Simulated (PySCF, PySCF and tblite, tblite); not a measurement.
# C₄H₁₀BN: a path driven as rotation about a bond, and NMR exchange

Aim: the barrier and rate of rotation about a bond in C₄H₁₀BN (`C=CBN(C)C`), and what it does to NMR lines.

Programs: PySCF 2.14.0 with density-fitted response routines of our own, and tblite 0.8.0. All values are computed, except where a source is named. Atoms count from 0 throughout.

## 1. The starting structure

16 atoms, charge 0, multiplicity 1; geometry from: force field or distance geometry start.

Bonds of the start (Å): B2–H9 1.18, B2–N3 1.55, C0–C1 1.34, C0–H6 1.08, C0–H7 1.09, C1–B2 1.56, C1–H8 1.09, C4–H10 1.11, C4–H11 1.12, C4–H12 1.11, C5–H13 1.12, C5–H14 1.12, C5–H15 1.11, N3–C4 1.46, N3–C5 1.48.

## 2. GFN2-xTB relaxation, start minimum

The job: settings as JSON, then the geometry in Å.

```
{"job": {"xc": "GFN2-xTB", "basis": "xTB", "kind": "relax"}, "charge": 0, "multiplicity": 1}
C      2.788900     0.256500    -0.218000
C      1.501400     0.266300     0.170000
B      0.381900    -0.383600    -0.701600
N     -1.102500    -0.377500    -0.269300
C     -1.606300     0.985800    -0.103900
C     -1.270300    -1.135300     0.990000
H      3.078600    -0.181900    -1.166600
H      3.549200     0.712900     0.415200
H      1.252300     0.711900     1.132000
H      0.651200    -0.874800    -1.736500
H     -2.693500     0.965500     0.124800
H     -1.494700     1.545000    -1.063700
H     -1.079600     1.535900     0.710100
H     -0.890300    -2.177300     0.869600
H     -0.728000    -0.640600     1.838100
H     -2.345900    -1.199800     1.266700
```

The run is started by

```console
OMP_NUM_THREADS=1 python ens_run.py task.json out
```

This one command runs the whole study; its stages follow in the order run.

Standard output:

```text
step      E/eV     max force
  0    -483.21152    1.184
  1    -483.28525    0.639
  2    -483.32978    0.605
  3    -483.34198    0.295
  4    -483.35026    0.208
  5    -483.35727    0.231
  6    -483.36346    0.181
  7    -483.36710    0.164
  8    -483.36945    0.166
  9    -483.37090    0.112
 10    -483.37189    0.082
 11    -483.37270    0.077
 12    -483.37341    0.068
 13    -483.37394    0.051
 14    -483.37434    0.057
 15    -483.37473    0.069
 16    -483.37516    0.081
 17    -483.37558    0.071
 18    -483.37593    0.044
 19    -483.37623    0.046
 20    -483.37652    0.050
 21    -483.37677    0.053
 22    -483.37698    0.038
 23    -483.37716    0.036
 24    -483.37735    0.039
 25    -483.37755    0.041
 26    -483.37771    0.032
 27    -483.37784    0.034
 28    -483.37798    0.045
 29    -483.37821    0.060
 30    -483.37856    0.075
 31    -483.37904    0.075
 32    -483.37971    0.096
 33    -483.38084    0.127
 34    -483.38317    0.218
 35    -483.38628    0.501
 36    -483.39365    0.528
 37    -483.41768    0.940
 38    -483.47831    0.742
 39    -483.53800    0.696
 40    -483.60569    1.256
 41    -483.57632    1.364
 42    -483.71000    0.611
 43    -483.74409    0.563
 44    -483.81813    0.533
 45    -483.87283    0.674
 46    -483.92734    0.851
 47    -483.99146    0.659
 48    -484.02780    0.535
 49    -484.06440    0.540
 50    -484.10641    0.638
 51    -484.13800    0.735
 52    -484.18146    0.586
 53    -484.21618    0.406
 54    -484.26590    0.432
 55    -484.30351    0.573
 56    -484.34508    0.468
 57    -484.37294    0.684
 58    -484.39705    0.607
 59    -484.42639    0.386
 60    -484.44939    0.461
 61    -484.48043    0.400
 62    -484.50386    0.312
 63    -484.51742    0.252
 64    -484.52366    0.331
 65    -484.53255    0.262
 66    -484.53737    0.185
 67    -484.54074    0.102
 68    -484.54182    0.100
 69    -484.54312    0.083
 70    -484.54400    0.059
 71    -484.54435    0.049
 72    -484.54479    0.038
 73    -484.54508    0.044
 74    -484.54541    0.042
 75    -484.54568    0.035
 76    -484.54589    0.034
 77    -484.54605    0.030
 78    -484.54625    0.032
 79    -484.54649    0.035
 80    -484.54676    0.037
 81    -484.54704    0.051
 82    -484.54737    0.058
 83    -484.54785    0.057
 84    -484.54849    0.058
 85    -484.54918    0.054
 86    -484.54968    0.043
 87    -484.54995    0.036
 88    -484.55012    0.031
 89    -484.55026    0.022
 90    -484.55037    0.021
 91    -484.55044    0.017
 92    -484.55049    0.017
 93    -484.55056    0.021
 94    -484.55067    0.036
 95    -484.55086    0.043
 96    -484.55108    0.041
 97    -484.55130    0.031
 98    -484.55151    0.036
 99    -484.55174    0.036
100    -484.55200    0.042
101    -484.55224    0.040
102    -484.55243    0.032
103    -484.55259    0.033
104    -484.55276    0.031
105    -484.55295    0.026
106    -484.55310    0.028
107    -484.55325    0.033
108    -484.55336    0.030
109    -484.55352    0.024
110    -484.55367    0.022
111    -484.55378    0.025
112    -484.55386    0.020
113    -484.55392    0.018
114    -484.55398    0.018
115    -484.55402    0.020
116    -484.55405    0.015
117    -484.55408    0.014
118    -484.55410    0.011
119    -484.55413    0.014
120    -484.55415    0.011
121    -484.55416    0.007
122    -484.55417    0.006
123    -484.55417    0.007
124    -484.55418    0.009
125    -484.55419    0.010
126    -484.55420    0.009
127    -484.55422    0.009
128    -484.55424    0.012
129    -484.55427    0.015
130    -484.55432    0.019
131    -484.55441    0.024
132    -484.55453    0.029
133    -484.55470    0.035
134    -484.55492    0.045
135    -484.55518    0.051
136    -484.55542    0.048
137    -484.55563    0.034
138    -484.55576    0.065
139    -484.55596    0.053
140    -484.55612    0.043
141    -484.55634    0.043
142    -484.55641    0.022
143    -484.55651    0.020
144    -484.55660    0.025
145    -484.55664    0.021
146    -484.55669    0.013
147    -484.55674    0.018
148    -484.55677    0.019
149    -484.55681    0.015
150    -484.55687    0.014
151    -484.55689    0.009
152    -484.55691    0.007
153    -484.55693    0.009
154    -484.55694    0.009
155    -484.55695    0.009
156    -484.55697    0.007
157    -484.55697    0.008
158    -484.55698    0.009
159    -484.55699    0.007
160    -484.55699    0.005
161    -484.55700    0.004
162    -484.55700    0.004
163    -484.55700    0.003
164    -484.55701    0.004
165    -484.55701    0.004
166    -484.55701    0.006
167    -484.55702    0.006
168    -484.55702    0.007
169    -484.55703    0.007
170    -484.55704    0.007
171    -484.55705    0.011
172    -484.55706    0.013
173    -484.55707    0.010
174    -484.55708    0.006
175    -484.55708    0.005
176    -484.55709    0.006
177    -484.55709    0.006
178    -484.55709    0.004
179    -484.55709    0.003
180    -484.55710    0.003
```

Wall time 0.94 s (1 thread of Arm Neoverse V1, shared host).

Gain 1.346 eV; displacement 1.10 Å root mean square.

## 3. Relaxed scan, rotation

The job: settings as JSON, then the geometry in Å.

```
{"job": {"xc": "GFN2-xTB", "basis": "xTB", "coordinate": [["t", [1, 2, 3, 4], 0.25], ["t", [1, 2, 3, 5], 0.25], ["t", [9, 2, 3, 4], 0.25], ["t", [9, 2, 3, 5], 0.25]], "kind": "drive"}, "charge": 0, "multiplicity": 1}
C      2.879890     0.376410    -0.645872
C      1.610345     0.626547    -0.340653
B      0.590500    -0.492285     0.037104
N     -0.736361    -0.248512     0.357139
C     -1.383137     1.042069     0.396348
C     -1.665521    -1.299512     0.704190
H      3.268884    -0.629495    -0.645476
H      3.587372     1.149954    -0.908190
H      1.309964     1.670149    -0.367744
H      0.956314    -1.608799     0.054182
H     -2.221801     1.071373    -0.307959
H     -0.684161     1.829765     0.136149
H     -1.777792     1.241644     1.398646
H     -1.168164    -2.264527     0.671233
H     -2.064653    -1.142560     1.712050
H     -2.509275    -1.313277     0.005850
```

Standard output:

```text
point  coordinate     E/eV
  0    104.100     -484.51236
  1    118.400     -484.38864
  2    132.600     -484.17091
  3    147.100     -483.87632
  4    162.200     -483.54262
  5    180.100     -483.37460
  6    197.200     -483.54821
  7    212.900     -483.87516
  8    227.300     -484.16849
  9    241.600     -484.38608
 10    255.700     -484.51214
 11    269.900     -484.55566
```

Run time: 3.3 s. Hardware: 1 thread of Arm Neoverse V1, shared host.

The highest point is number 5, 26.2 kcal/mol above the first.

## 4. Nudged elastic band, leg 1

Changed since step 3:

```diff
@@ -1,2 +1,2 @@
-{"job": {"xc": "GFN2-xTB", "basis": "xTB", "coordinate": [["t", [1, 2, 3, 4], 0.25], ["t", [1, 2, 3, 5], 0.25], ["t", [9, 2, 3, 4], 0.25], ["t", [9, 2, 3, 5], 0.25]], "kind": "drive"}, "charge": 0, "multiplicity": 1}
+{"job": {"xc": "GFN2-xTB", "basis": "xTB", "kind": "neb"}, "charge": 0, "multiplicity": 1}
 C      2.879890     0.376410    -0.645872
```

Standard output:

```text
image   E - E0 / eV
  0       0.0000
  1       0.1403
  2       0.6150
  3       1.1784
  4       0.6210
  5       0.1363
  6       0.0001
```

Run time: 3.5 s. Hardware: 1 thread of Arm Neoverse V1, shared host; peak memory 0.19 GiB.

The highest point is number 3, 27.2 kcal/mol above the first.

## 5. Saddle search, leg 1

The job: settings as JSON, then the geometry in Å.

```
{"job": {"xc": "GFN2-xTB", "basis": "xTB", "kind": "saddle"}, "charge": 0, "multiplicity": 1}
C      2.814273     0.226914    -0.342545
C      1.532697     0.292379     0.018537
B      0.381939    -0.374112    -0.788981
N     -1.015702    -0.348006    -0.327720
C     -1.635255     0.961268    -0.301962
C     -1.270652    -1.085006     0.893453
H      3.113307    -0.288572    -1.241647
H      3.613612     0.673326     0.231446
H      1.306058     0.826589     0.936456
H      0.624343    -0.931876    -1.795586
H     -2.718508     0.841128    -0.215994
H     -1.415462     1.480005    -1.233596
H     -1.292596     1.590209     0.536572
H     -0.778808    -2.054641     0.836621
H     -0.912005    -0.565492     1.797722
H     -2.347240    -1.244113     0.997224
```

Standard output:

```text
step      E/eV     max force
  0    -483.37867   0.0178
  1    -483.37981   0.0572
  2    -483.37972   0.0149
  3    -483.37997   0.0314
  4    -483.38000   0.0224
  5    -483.38004   0.0050
  6    -483.38004   0.0000
lowest wavenumbers (cm-1): -372.3 53.1 141.3 182.6 212.8 216.6
```

It took 2.8 s on 1 thread of Arm Neoverse V1, shared host; peak memory 0.19 GiB.

Point group Cs; 1 imaginary mode, 372i cm⁻¹, carried by H9, C1, B2. Steps downhill from it reached both ends.

## 6. Saddle search, other pyramid

The job: settings as JSON, then the geometry in Å.

```
{"job": {"xc": "GFN2-xTB", "basis": "xTB", "kind": "saddle"}, "charge": 0, "multiplicity": 1}
C      2.805762     0.255734    -0.343190
C      1.527872     0.269801     0.035022
B      0.383624    -0.397318    -0.781400
N     -1.018232    -0.360938    -0.331061
C     -1.577360    -1.650836     0.020554
C     -1.911346     0.396762    -1.184486
H      3.111188    -0.231491    -1.255824
H      3.596028     0.721093     0.228486
H      1.295961     0.779599     0.965625
H      0.630976    -0.950042    -1.789146
H     -2.523699    -1.497814     0.545500
H     -0.889094    -2.168192     0.687131
H     -1.769384    -2.297623    -0.851670
H     -1.465920     1.368064    -1.393932
H     -2.127589    -0.101193    -2.144311
H     -2.858081     0.551994    -0.660899
```

Standard output:

```text
step      E/eV     max force
  0    -483.38521   0.2539
  1    -483.39721   0.0205
  2    -483.39725   0.0046
  3    -483.39726   0.0000
lowest wavenumbers (cm-1): -369.4 57.6 146.6 169.4 210.0 223.2
```

It took 2.6 s on 1 thread of Arm Neoverse V1, shared host; peak memory 0.19 GiB.

Point group Cs; 1 imaginary mode, 369i cm⁻¹, carried by H9, C1, B2. Steps downhill from it reached both ends.

(Continued in part 2 of 2.)
